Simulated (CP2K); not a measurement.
# CH7BGe (SMILES C[BH][GeH3]) at B3LYP/6-31G(d) (spherical functions)

What is the energy change on altering one bond length of CH7BGe at B3LYP/6-31G* (spherical functions)? 

Program for the calculation: CP2K 2026.2.

3 further runs of the same task are left out: 3 set aside as unsound or not needed.

## Step 1: The structure to begin with

CH7BGe has 10 atoms, charge 0, and is taken as a singlet. SMILES: `C[BH][GeH3]`. Geometry: relaxed at PBE0-D4/def2-TZVP.

Bond lengths: C1–B2 1.548 Å, B2–Ge3 2.066 Å, C1–H4 1.093 Å, C1–H5 1.106 Å, C1–H6 1.091 Å, B2–H7 1.200 Å, Ge3–H8 1.544 Å, Ge3–H9 1.542 Å, Ge3–H10 1.542 Å. Some angles: C1–B2–Ge3 123.5°, C1–B2–H7 119.3°, Ge3–B2–H7 117.1°, B2–C1–H4 114.7°, B2–C1–H5 102.9°, B2–C1–H6 116.2°, B2–Ge3–H8 109.4°, B2–Ge3–H9 113.8°, B2–Ge3–H10 112.1°, H4–C1–H5 105.3°.

## Step 2: The energy at B3LYP/6-31G(d) (spherical functions)

Contents of mol.inp:

```
&GLOBAL
    PROJECT mol
    RUN_TYPE ENERGY
    PRINT_LEVEL MEDIUM
&END GLOBAL

&FORCE_EVAL
    METHOD QS
    &DFT
        BASIS_SET_FILE_NAME ./6_31gs.basis
        POTENTIAL_FILE_NAME POTENTIAL
        &QS
            METHOD GAPW
            EPS_DEFAULT 1.0E-10
        &END QS
        &MGRID
            CUTOFF 280
            REL_CUTOFF 50
            NGRIDS 4
        &END MGRID
        &POISSON
            PERIODIC NONE
            POISSON_SOLVER MULTIPOLE
        &END POISSON
        &SCF
            SCF_GUESS ATOMIC
            EPS_SCF 1.0E-07
            MAX_SCF 100
            ADDED_MOS 3
            &DIAGONALIZATION
                ALGORITHM STANDARD
            &END DIAGONALIZATION
            &MIXING
                METHOD DIRECT_P_MIXING
                ALPHA 0.4
            &END MIXING
        &END SCF
        &XC
            &XC_FUNCTIONAL
                &HYB_GGA_XC_B3LYP
                &END HYB_GGA_XC_B3LYP
            &END XC_FUNCTIONAL
            &HF
                FRACTION 0.2
                &SCREENING
                    EPS_SCHWARZ 1.0E-10
                &END SCREENING
                &MEMORY
                    MAX_MEMORY 1050
                &END MEMORY
            &END HF
        &END XC
        &PRINT
            &MOMENTS
                PERIODIC F
                REFERENCE COM
                MAX_MOMENT 1
            &END MOMENTS
            &MO ON
                ENERGIES T
                OCCUPATION_NUMBERS T
                NDIGITS 6
                &EACH
                    QS_SCF 0
                &END EACH
                ADD_LAST NUMERIC
            &END MO
            &LOWDIN ON
            &END LOWDIN
            &HIRSHFELD OFF
            &END HIRSHFELD
        &END PRINT
    &END DFT
    &SUBSYS
        &CELL
            ABC 11.6 11.1 11
            PERIODIC NONE
        &END CELL
        &COORD
            SCALED T
            C    0.36765086   0.59757207   0.42861818
            B    0.47087500   0.51009459   0.41589091
            Ge   0.56787500   0.45049099   0.56146364
            H    0.30202155   0.58860811   0.35795455
            H    0.40765086   0.68669820   0.41317273
            H    0.32749569   0.60213964   0.51820909
            H    0.50017672   0.47777928   0.31650000
            H    0.55124569   0.31330180   0.57661818
            H    0.53493534   0.50956306   0.68350000
            H    0.69797845   0.47087838   0.54150909
        &END COORD
        &KIND C
            BASIS_SET 6-31Gs
            POTENTIAL ALL
            LEBEDEV_GRID 194
            RADIAL_GRID 100
        &END KIND
        &KIND B
            BASIS_SET 6-31Gs
            POTENTIAL ALL
            LEBEDEV_GRID 194
            RADIAL_GRID 100
        &END KIND
        &KIND Ge
            BASIS_SET 6-31Gs
            POTENTIAL ALL
            LEBEDEV_GRID 194
            RADIAL_GRID 100
        &END KIND
        &KIND H
            BASIS_SET 6-31Gs
            POTENTIAL ALL
            LEBEDEV_GRID 194
            RADIAL_GRID 100
        &END KIND
    &END SUBSYS
&END FORCE_EVAL
```

Launch:

```
OMP_NUM_THREADS=1 cp2k.psmp mol.inp > mol.out
```

What it wrote:

```text
CP2K| version string:                                       CP2K version 2026.2
[...]
 GLOBAL| Method name                                                        CP2K
[...]
 GLOBAL| Run type                                                         ENERGY
[...]
 DFT| Spin restricted Kohn-Sham (RKS) calculation                            RKS
 DFT| Multiplicity                                                             1
[...]
 DFT| Charge                                                                   0
[...]
 FUNCTIONAL| HYB_GGA_XC_B3LYP:
[...]
 QS| Method:                                                                GAPW
[...]
 QS| Density cutoff [a.u.]:                                                140.0
[...]
 QS| Relative density cutoff [a.u.]:                                        25.0
[...]
                             - Atoms:                                         10
[...]
                             - Spherical basis functions:                     74
[...]
 Number of electrons:                                                         50
[...]
     1 P_Mix/Diag. 0.40E+00    6.6     0.77581795     -2144.1974620875 -2.14E+03
[...]
    13 DIIS/Diag.  0.46E-06    1.7     0.00000007     -2143.9057481405 -2.73E-12
  *** SCF run converged in    13 steps ***
[...]
  Overlap energy of the core charge distribution:               0.00002272973848
  Self energy of the core charge distribution:               -590.17371098522392
  Core Hamiltonian energy:                                  -1713.95175431308917
  Hartree energy:                                             146.18915969242192
  Exchange-correlation energy:                                -15.85041133369598
  Hartree-Fock Exchange energy:                               -17.77898144396956
[...]
                     Mulliken Population Analysis
 #  Atom  Element  Kind  Atomic population                           Net charge
       1     C        1          6.597509                             -0.597509
       2     B        2          4.725562                              0.274438
       3     Ge       3         32.259950                             -0.259950
       4     H        4          0.834319                              0.165681
       5     H        4          0.828931                              0.171069
       6     H        4          0.829728                              0.170272
       7     H        4          1.014111                             -0.014111
       8     H        4          0.965581                              0.034419
       9     H        4          0.976317                              0.023683
      10     H        4          0.967992                              0.032008
 # Total charge                             50.000000                  0.000000
[...]
  Dipole moment [Debye]
    X= -0.9342831E+00 Y=  0.8559481E+00 Z= -0.6605712E+00  Total=      1.4289459
 ENERGY| Total FORCE_EVAL ( QS ) energy [hartree]          -2143.905748140499782
[...]
```

Run time: 29 s. Hardware: 1 thread of Arm Neoverse V2, shared host; peak memory 0.8 GiB.

## Step 3: The distorted shape at the same level

Contents of calc.inp:

```
&GLOBAL
    PROJECT calc
    RUN_TYPE ENERGY
    PRINT_LEVEL MEDIUM
&END GLOBAL

&FORCE_EVAL
    METHOD QUICKSTEP
    &DFT
        BASIS_SET_FILE_NAME ./6_31gs.basis
        POTENTIAL_FILE_NAME POTENTIAL
        &QS
            METHOD GAPW
            EPS_DEFAULT 1.0E-10
        &END QS
        &MGRID
            CUTOFF 280
            REL_CUTOFF 50
            NGRIDS 4
        &END MGRID
        &POISSON
            PERIODIC NONE
            POISSON_SOLVER MULTIPOLE
        &END POISSON
        &SCF
            SCF_GUESS ATOMIC
            EPS_SCF 1.0E-07
            MAX_SCF 150
            ADDED_MOS 10
            &DIAGONALIZATION
                ALGORITHM STANDARD
            &END DIAGONALIZATION
            &MIXING
                METHOD DIRECT_P_MIXING
                ALPHA 0.4
            &END MIXING
        &END SCF
        &XC
            &XC_FUNCTIONAL
                &HYB_GGA_XC_B3LYP
                &END HYB_GGA_XC_B3LYP
            &END XC_FUNCTIONAL
            &HF
                FRACTION 0.2
                &SCREENING
                    EPS_SCHWARZ 1.0E-10
                &END SCREENING
                &MEMORY
                    MAX_MEMORY 1050
                &END MEMORY
            &END HF
        &END XC
        &PRINT
            &MOMENTS
                PERIODIC F
                REFERENCE COM
                MAX_MOMENT 1
            &END MOMENTS
            &MO ON
                ENERGIES T
                OCCUPATION_NUMBERS T
                NDIGITS 6
                &EACH
                    QS_SCF 0
                &END EACH
                ADD_LAST NUMERIC
            &END MO
            &LOWDIN ON
            &END LOWDIN
            &HIRSHFELD OFF
            &END HIRSHFELD
        &END PRINT
    &END DFT
    &SUBSYS
        &CELL
            ABC 12 11.1 11
            PERIODIC NONE
        &END CELL
        &COORD
            C     -0.830671     0.897747    -0.191072
            B      0.366729    -0.073253    -0.331072
            Ge     1.491929    -0.734853     1.270228
            H     -1.972600     0.748500    -1.357000
            H     -0.366671     1.887047    -0.360972
            H     -1.296471     0.948447     0.794428
            H      0.706629    -0.431953    -1.424372
            H      1.299029    -2.257653     1.436928
            H      1.109829    -0.079153     2.612628
            H      3.001129    -0.508553     1.050728
        &END COORD
        &TOPOLOGY
            &CENTER_COORDINATES
            &END CENTER_COORDINATES
        &END TOPOLOGY
        &KIND C
            BASIS_SET 6-31Gs
            POTENTIAL ALL
            LEBEDEV_GRID 194
            RADIAL_GRID 100
        &END KIND
        &KIND B
            BASIS_SET 6-31Gs
            POTENTIAL ALL
            LEBEDEV_GRID 194
            RADIAL_GRID 100
        &END KIND
        &KIND Ge
            BASIS_SET 6-31Gs
            POTENTIAL ALL
            LEBEDEV_GRID 194
            RADIAL_GRID 100
        &END KIND
        &KIND H
            BASIS_SET 6-31Gs
            POTENTIAL ALL
            LEBEDEV_GRID 194
            RADIAL_GRID 100
        &END KIND
    &END SUBSYS
&END FORCE_EVAL
```

Launch:

```
OMP_NUM_THREADS=1 cp2k.psmp -i calc.inp > calc.out 2>&1
```

What it wrote (excerpt; [...] marks lines left out):

```text
CP2K| version string:                                       CP2K version 2026.2
[...]
 GLOBAL| Method name                                                        CP2K
[...]
 GLOBAL| Run type                                                         ENERGY
[...]
 DFT| Spin restricted Kohn-Sham (RKS) calculation                            RKS
 DFT| Multiplicity                                                             1
[...]
 DFT| Charge                                                                   0
[...]
 FUNCTIONAL| HYB_GGA_XC_B3LYP:
[...]
 QS| Method:                                                                GAPW
[...]
 QS| Density cutoff [a.u.]:                                                140.0
[...]
 QS| Relative density cutoff [a.u.]:                                        25.0
[...]
                             - Atoms:                                         10
[...]
                             - Spherical basis functions:                     74
[...]
 Number of electrons:                                                         50
[...]
     1 P_Mix/Diag. 0.40E+00    6.6     0.76949619     -2144.0191273991 -2.14E+03
[...]
    14 DIIS/Diag.  0.73E-07    1.7     0.00000004     -2143.8335671068  6.37E-12
  *** SCF run converged in    14 steps ***
[...]
  Overlap energy of the core charge distribution:               0.00002190822082
  Self energy of the core charge distribution:               -590.17371098522392
  Core Hamiltonian energy:                                  -1714.25474701105713
  Hartree energy:                                             146.46390323218557
  Exchange-correlation energy:                                -15.75152793416212
  Hartree-Fock Exchange energy:                               -17.74917745867700
[...]
                     Mulliken Population Analysis
 #  Atom  Element  Kind  Atomic population                           Net charge
       1     C        1          6.485156                             -0.485156
       2     B        2          4.732179                              0.267821
       3     Ge       3         32.253495                             -0.253495
       4     H        4          0.973350                              0.026650
[...]
  Dipole moment [Debye]
    X= -0.3774720E+00 Y=  0.7584492E+00 Z= -0.1989637E+00  Total=      0.8702395
 ENERGY| Total FORCE_EVAL ( QS ) energy [hartree]          -2143.833567106804367
[...]
```

Wall time 30 s (1 thread of Arm Neoverse V2, shared host); peak memory 0.83 GiB.

## Step 4: What came out

Level: B3LYP/6-31G* (spherical functions).

```
                                                         quantity           value
                                        first shape: total energy  -2143.90575 Eh
                                       first shape: dipole moment          1.43 D
                                         first shape: HOMO energy        -7.50 eV
                                         first shape: LUMO energy        -1.65 eV
                                       first shape: HOMO–LUMO gap         5.85 eV
                                    distorted shape: total energy  -2143.83357 Eh
                                   distorted shape: dipole moment          0.87 D
                                     distorted shape: HOMO energy        -7.42 eV
                                     distorted shape: LUMO energy        -1.93 eV
                                   distorted shape: HOMO–LUMO gap         5.50 eV
energy change with the C1–H4 bond stretched from 1.093 to 1.639 Å        1.964 eV
```

With the C1–H4 bond stretched from 1.093 to 1.639 Å the energy rises by 1.96 eV (190 kJ/mol). The first shape isn't relaxed at this level, so the change isn't measured from a minimum.
